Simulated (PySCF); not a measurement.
# C₂H₇O₂PSi: core binding energies at several levels of theory, part 3 of 4

PySCF 2.14.0. Atoms count from 0. The steps go on from the part before.

## 7. Core holes by ΔSCF: HF, X2C

The job: settings as JSON, then the geometry in Å.

```
{"job": {"kind": "xps", "xc": "HF"}, "charge": 0, "multiplicity": 1}
P      2.376554     1.085370    -0.541533
Si     0.803297    -0.394011     0.091230
O     -0.344585    -0.665170    -1.099672
C     -1.482276     0.129542    -0.814641
C     -1.551195     0.289984     0.709225
O     -0.219643     0.354779     1.188838
H      3.013155     1.021982     0.737984
H      3.215073     0.068895    -1.097317
H      1.353511    -1.693990     0.564368
H     -2.381767    -0.363473    -1.214992
H     -1.385038     1.116584    -1.304713
H     -2.090596     1.206327     0.996308
H     -2.071398    -0.571466     1.167519
```

With the program's defaults for keys left out, this is: delta-SCF UKS HF, pcX-2 on the ionised atom, pcseg-1 elsewhere, spin-free X2C.

The log of the run:

```text
ground state, core basis on atom 0 (P), 169 functions
  cycle   1  E = -860.55344894  |g| = 7.36e-01
  cycle   2  E = -860.65486420  |g| = 4.37e-01
  cycle   3  E = -860.69159606  |g| = 7.20e-02
  cycle   4  E = -860.69345325  |g| = 1.74e-02
  cycle   5  E = -860.69358331  |g| = 4.68e-03
  cycle   6  E = -860.69359716  |g| = 1.37e-03
  cycle   7  E = -860.69359853  |g| = 3.76e-04
  E(ground) = -860.69359853 Eh
hole in P 1s of atom 0
  cycle   1  E = -780.53223769  |g| = 4.68e+00
  cycle   2  E = -781.52702903  |g| = 1.07e+00
  cycle   3  E = -781.64536560  |g| = 1.02e-01
  cycle   4  E = -781.64813093  |g| = 2.11e-02
  cycle   5  E = -781.64832162  |g| = 7.32e-03
  cycle   6  E = -781.64836150  |g| = 3.28e-03
  cycle   7  E = -781.64837955  |g| = 1.79e-03
  cycle   8  E = -781.64838987  |g| = 8.54e-04
  cycle   9  E = -781.64839245  |g| = 3.61e-04
  E(ion) = -781.64839245 Eh   <S^2> = 0.7550   hole on atom = 1.000   binding energy = 2150.930 eV
hole in P 2p of atom 0
  cycle   1  E = -855.31658396  |g| = 1.34e+00
  cycle   2  E = -855.64766832  |g| = 4.67e-01
  cycle   3  E = -855.68813476  |g| = 2.96e-02
  cycle   4  E = -855.68866216  |g| = 1.40e-02
  cycle   5  E = -855.68878857  |g| = 6.39e-03
  cycle   6  E = -855.68884619  |g| = 3.52e-03
  cycle   7  E = -855.68887406  |g| = 3.38e-03
  cycle   8  E = -855.68885744  |g| = 1.33e-03
  cycle   9  E = -855.68886122  |g| = 6.07e-04
  cycle  10  E = -855.68886251  |g| = 2.90e-04
  E(ion) = -855.68886251 Eh   <S^2> = 0.7602   hole on atom = 1.002   binding energy = 136.186 eV
  2p3/2 = 135.913 eV   2p1/2 = 136.765 eV
ground state, core basis on atom 1 (Si), 169 functions
  cycle   1  E = -860.68155698  |g| = 8.01e-02
  cycle   2  E = -860.68202057  |g| = 1.10e-02
  cycle   3  E = -860.68204735  |g| = 3.20e-03
  cycle   4  E = -860.68205054  |g| = 8.97e-04
  cycle   5  E = -860.68205104  |g| = 1.85e-04
  E(ground) = -860.68205104 Eh
hole in Si 1s of atom 1
  cycle   1  E = -791.69177480  |g| = 4.32e+00
  cycle   2  E = -792.60532367  |g| = 1.04e+00
  cycle   3  E = -792.73220102  |g| = 1.50e-01
  cycle   4  E = -792.74041618  |g| = 5.23e-02
  cycle   5  E = -792.74157948  |g| = 1.09e-02
  cycle   6  E = -792.74167369  |g| = 4.19e-03
  cycle   7  E = -792.74170335  |g| = 1.62e-03
  cycle   8  E = -792.74170971  |g| = 7.86e-04
  cycle   9  E = -792.74171137  |g| = 4.42e-04
  E(ion) = -792.74171137 Eh   <S^2> = 0.7544   hole on atom = 1.000   binding energy = 1848.751 eV
hole in Si 2p of atom 1
  cycle   1  E = -856.41028660  |g| = 1.22e+00
  cycle   2  E = -856.67892187  |g| = 4.53e-01
  cycle   3  E = -856.73066453  |g| = 6.30e-02
  cycle   4  E = -856.73253297  |g| = 2.51e-02
  cycle   5  E = -856.73293602  |g| = 8.99e-03
  cycle   6  E = -856.73302979  |g| = 4.12e-03
  cycle   7  E = -856.73306735  |g| = 1.65e-03
  cycle   8  E = -856.73307438  |g| = 6.78e-04
  cycle   9  E = -856.73307547  |g| = 2.95e-04
  E(ion) = -856.73307547 Eh   <S^2> = 0.7604   hole on atom = 1.002   binding energy = 107.457 eV
  2p3/2 = 107.279 eV   2p1/2 = 107.875 eV
ground state, core basis on atom 2 (O), 158 functions
  cycle   1  E = -860.63455945  |g| = 3.92e-02
  cycle   2  E = -860.63472324  |g| = 9.78e-03
  cycle   3  E = -860.63473860  |g| = 5.32e-03
  cycle   4  E = -860.63474369  |g| = 7.28e-04
  cycle   5  E = -860.63474393  |g| = 2.88e-04
  E(ground) = -860.63474393 Eh
hole in O 1s of atom 2
  cycle   1  E = -840.06339007  |g| = 2.21e+00
  cycle   2  E = -840.57979725  |g| = 1.19e+00
  cycle   3  E = -840.88444970  |g| = 1.10e-01
  cycle   4  E = -840.88791540  |g| = 2.43e-02
  cycle   5  E = -840.88827526  |g| = 1.40e-02
  cycle   6  E = -840.88844605  |g| = 5.76e-03
  cycle   7  E = -840.88848228  |g| = 2.00e-03
  cycle   8  E = -840.88848660  |g| = 6.22e-04
  cycle   9  E = -840.88848710  |g| = 2.06e-04
  E(ion) = -840.88848710 Eh   <S^2> = 0.7692   hole on atom = 1.000   binding energy = 537.323 eV
ground state, core basis on atom 3 (C), 158 functions
  cycle   1  E = -860.60250201  |g| = 5.26e-02
  cycle   2  E = -860.60279601  |g| = 3.20e-02
  cycle   3  E = -860.60297491  |g| = 3.74e-03
  cycle   4  E = -860.60297861  |g| = 6.69e-04
  cycle   5  E = -860.60297879  |g| = 3.26e-04
  E(ground) = -860.60297879 Eh
hole in C 1s of atom 3
  cycle   1  E = -849.30433475  |g| = 1.49e+00
  cycle   2  E = -849.63967946  |g| = 8.10e-01
  cycle   3  E = -849.84782853  |g| = 1.35e-01
  cycle   4  E = -849.85482490  |g| = 4.16e-02
  cycle   5  E = -849.85578024  |g| = 1.90e-02
  cycle   6  E = -849.85637388  |g| = 1.16e-02
  cycle   7  E = -849.85677189  |g| = 4.41e-03
  cycle   8  E = -849.85682739  |g| = 1.60e-03
  cycle   9  E = -849.85683240  |g| = 8.21e-04
  cycle  10  E = -849.85683373  |g| = 4.07e-04
  E(ion) = -849.85683373 Eh   <S^2> = 0.7971   hole on atom = 1.000   binding energy = 292.418 eV
```

It took 29 s on 1 thread of Arm Neoverse V1, shared host; peak memory 0.59 GiB.

The holes in one table. −ε is the ground-state orbital energy:

```tsv
hole	stands for	environment	ΔSCF (eV; 2p as the shell's mean)	−ε (eV)	⟨S²⟩
P1s on P0	P0	phosphorus bonded to Si, 2 H	2150.93	2181.3	0.755
P2p on P0	P0	phosphorus bonded to Si, 2 H	136.20	146.3	0.760
Si1s on Si1	Si1	silicon bonded to 2 O, P, H, in a 5-membered ring	1848.75	1877.3	0.754
Si2p on Si1	Si1	silicon bonded to 2 O, P, H, in a 5-membered ring	107.48	116.3	0.760
O1s on O2	O2, O5	oxygen bonded to C, Si, in a 5-membered ring	537.32	559.8	0.769
C1s on C3	C3, C4	sp3 CH2 bonded to O	292.42	307.4	0.797
```

Each hole run stands for the others of its class of like atoms.

With the spin-orbit splitting: P0 2p3/2 135.91, 2p1/2 136.77 eV; Si1 2p3/2 107.28, 2p1/2 107.88 eV. The table gives each 2p level as the mean over the whole 2p shell (two parts 2p3/2, one part 2p1/2), which differs a little from the single hole in the log.

## 8. Core holes by ΔSCF: SCAN, X2C

The job, as its differences from that of step 7:

```diff
@@ -1,2 +1,2 @@
-{"job": {"kind": "xps", "xc": "HF"}, "charge": 0, "multiplicity": 1}
+{"job": {"kind": "xps", "basis": "pcX-1"}, "charge": 0, "multiplicity": 1}
 P      2.376554     1.085370    -0.541533
```

Level: delta-SCF UKS SCAN, pcX-1 on the ionised atom, pcseg-1 elsewhere, spin-free X2C.

The log of the run:

```text
ground state, core basis on atom 0 (P), 149 functions
  cycle   1  E = -863.02042612  |g| = 8.25e-01
  cycle   2  E = -862.68116733  |g| = 1.55e+00
  cycle   3  E = -863.15141862  |g| = 9.79e-02
  cycle   4  E = -863.15321165  |g| = 4.87e-02
  cycle   5  E = -863.15378902  |g| = 1.11e-02
  cycle   6  E = -863.15381775  |g| = 5.10e-03
  cycle   7  E = -863.15382144  |g| = 1.82e-03
  cycle   8  E = -863.15382387  |g| = 3.98e-04
  E(ground) = -863.18889038 Eh
hole in P 1s of atom 0
  cycle   1  E = -782.99600264  |g| = 4.71e+00
  cycle   2  E = -781.56835700  |g| = 2.48e+00
  cycle   3  E = -776.84775259  |g| = 2.85e+00
  cycle   4  E = -784.05934920  |g| = 3.93e-01
  cycle   5  E = -784.10760498  |g| = 2.64e-01
  cycle   6  E = -784.14138046  |g| = 6.64e-02
  cycle   7  E = -784.14245154  |g| = 4.29e-02
  cycle   8  E = -784.14320739  |g| = 1.01e-02
  cycle   9  E = -784.14324452  |g| = 5.14e-03
  cycle  10  E = -784.14325389  |g| = 1.01e-03
  cycle  11  E = -784.14325598  |g| = 4.04e-04
  E(ion) = -784.17939684 Eh   <S^2> = 0.7520   hole on atom = 1.000   binding energy = 2149.958 eV
hole in P 2p of atom 0
  cycle   1  E = -857.73055281  |g| = 1.38e+00
  cycle   2  E = -856.24224445  |g| = 1.68e+00
  cycle   3  E = -857.77178049  |g| = 7.83e-01
  cycle   4  E = -858.09772217  |g| = 1.69e-01
  cycle   5  E = -858.11078462  |g| = 1.24e-01
  cycle   6  E = -858.11698895  |g| = 3.61e-02
  cycle   7  E = -858.11755953  |g| = 9.33e-03
  cycle   8  E = -858.11760195  |g| = 4.04e-03
  cycle   9  E = -858.11760894  |g| = 2.59e-03
  cycle  10  E = -858.11761136  |g| = 6.60e-04
  cycle  11  E = -858.11761099  |g| = 2.77e-04
  E(ion) = -858.16331562 Eh   <S^2> = 0.7534   hole on atom = 1.002   binding energy = 136.753 eV
  2p3/2 = 136.522 eV   2p1/2 = 137.409 eV
ground state, core basis on atom 1 (Si), 149 functions
  cycle   1  E = -863.13742832  |g| = 1.87e-01
  cycle   2  E = -863.13707695  |g| = 6.39e-02
  cycle   3  E = -863.13727625  |g| = 5.65e-02
  cycle   4  E = -863.13831091  |g| = 1.07e-02
  cycle   5  E = -863.13832641  |g| = 4.01e-03
  cycle   6  E = -863.13833157  |g| = 4.69e-04
  E(ground) = -863.16203798 Eh
hole in Si 1s of atom 1
  cycle   1  E = -794.16718798  |g| = 4.35e+00
  cycle   2  E = -793.93798100  |g| = 2.28e+00
  cycle   3  E = -794.52332745  |g| = 1.04e+00
  cycle   4  E = -795.16257678  |g| = 3.38e-01
  cycle   5  E = -795.21487152  |g| = 1.48e-01
  cycle   6  E = -795.22248878  |g| = 5.50e-02
  cycle   7  E = -795.22381150  |g| = 1.33e-02
  cycle   8  E = -795.22395346  |g| = 3.44e-03
  cycle   9  E = -795.22396118  |g| = 9.49e-04
  cycle  10  E = -795.22396281  |g| = 2.20e-04
  E(ion) = -795.25548642 Eh   <S^2> = 0.7521   hole on atom = 1.000   binding energy = 1847.831 eV
hole in Si 2p of atom 1
  cycle   1  E = -858.82589277  |g| = 1.24e+00
  cycle   2  E = -858.46234492  |g| = 1.28e+00
  cycle   3  E = -859.05074470  |g| = 3.96e-01
  cycle   4  E = -859.14276368  |g| = 1.21e-01
  cycle   5  E = -859.14696802  |g| = 7.15e-02
  cycle   6  E = -859.14925114  |g| = 1.31e-02
  cycle   7  E = -859.14934570  |g| = 3.88e-03
  cycle   8  E = -859.14935612  |g| = 1.07e-03
  cycle   9  E = -859.14935670  |g| = 2.18e-04
  E(ion) = -859.18420751 Eh   <S^2> = 0.7513   hole on atom = 1.003   binding energy = 108.242 eV
  2p3/2 = 107.973 eV   2p1/2 = 108.598 eV
ground state, core basis on atom 2 (O), 137 functions
  cycle   1  E = -863.04153626  |g| = 3.83e-02
  cycle   2  E = -863.04138502  |g| = 3.97e-02
  cycle   3  E = -863.04180471  |g| = 1.04e-02
  cycle   4  E = -863.04181960  |g| = 5.44e-03
  cycle   5  E = -863.04182881  |g| = 9.02e-04
  cycle   6  E = -863.04183073  |g| = 3.24e-04
  E(ground) = -863.10465470 Eh
hole in O 1s of atom 2
  cycle   1  E = -842.44085525  |g| = 2.22e+00
  cycle   2  E = -841.24554682  |g| = 2.44e+00
  cycle   3  E = -843.04982984  |g| = 6.64e-01
  cycle   4  E = -843.20622146  |g| = 3.47e-01
  cycle   5  E = -843.25332626  |g| = 1.56e-01
  cycle   6  E = -843.26159521  |g| = 4.76e-02
  cycle   7  E = -843.26257891  |g| = 7.90e-03
  cycle   8  E = -843.26261081  |g| = 3.83e-03
  cycle   9  E = -843.26262184  |g| = 1.16e-03
  cycle  10  E = -843.26262136  |g| = 3.57e-04
  E(ion) = -843.32671712 Eh   <S^2> = 0.7618   hole on atom = 1.000   binding energy = 538.185 eV
ground state, core basis on atom 3 (C), 137 functions
  cycle   1  E = -863.03831178  |g| = 3.82e-02
  cycle   2  E = -863.03791703  |g| = 5.57e-02
  cycle   3  E = -863.03857363  |g| = 9.19e-03
  cycle   4  E = -863.03858495  |g| = 5.42e-03
  cycle   5  E = -863.03859111  |g| = 6.20e-04
  cycle   6  E = -863.03859051  |g| = 3.04e-04
  E(ground) = -863.10388690 Eh
hole in C 1s of atom 3
  cycle   1  E = -851.73461865  |g| = 1.50e+00
  cycle   2  E = -848.84097824  |g| = 2.53e+00
  cycle   3  E = -851.83145006  |g| = 9.75e-01
  cycle   4  E = -852.20078841  |g| = 4.82e-01
  cycle   5  E = -852.28290196  |g| = 1.39e-01
  cycle   6  E = -852.28928654  |g| = 5.09e-02
  cycle   7  E = -852.29087846  |g| = 1.25e-02
  cycle   8  E = -852.29094560  |g| = 7.26e-03
  cycle   9  E = -852.29097182  |g| = 2.45e-03
  cycle  10  E = -852.29097525  |g| = 1.11e-03
  cycle  11  E = -852.29097751  |g| = 5.27e-04
  cycle  12  E = -852.29097668  |g| = 1.73e-04
  E(ion) = -852.35554382 Eh   <S^2> = 0.7721   hole on atom = 1.000   binding energy = 292.477 eV
```

Wall time 30 s (1 thread of Arm Neoverse V1, shared host); peak memory 0.59 GiB.

The holes in one table. −ε is the ground-state orbital energy:

```tsv
hole	stands for	environment	ΔSCF (eV; 2p as the shell's mean)	−ε (eV)	⟨S²⟩
P1s on P0	P0	phosphorus bonded to Si, 2 H	2149.96	2092.7	0.752
P2p on P0	P0	phosphorus bonded to Si, 2 H	136.82	125.8	0.753
Si1s on Si1	Si1	silicon bonded to 2 O, P, H, in a 5-membered ring	1847.83	1794.6	0.752
Si2p on Si1	Si1	silicon bonded to 2 O, P, H, in a 5-membered ring	108.18	97.4	0.751
O1s on O2	O2, O5	oxygen bonded to C, Si, in a 5-membered ring	538.19	516.5	0.762
C1s on C3	C3, C4	sp3 CH2 bonded to O	292.48	275.2	0.772
```

Each hole run stands for the others of its class of like atoms.

With the spin-orbit splitting: P0 2p3/2 136.52, 2p1/2 137.41 eV; Si1 2p3/2 107.97, 2p1/2 108.60 eV. The table gives each 2p level as the mean over the whole 2p shell (two parts 2p3/2, one part 2p1/2), which differs a little from the single hole in the log.

[end of part 3 of 4]
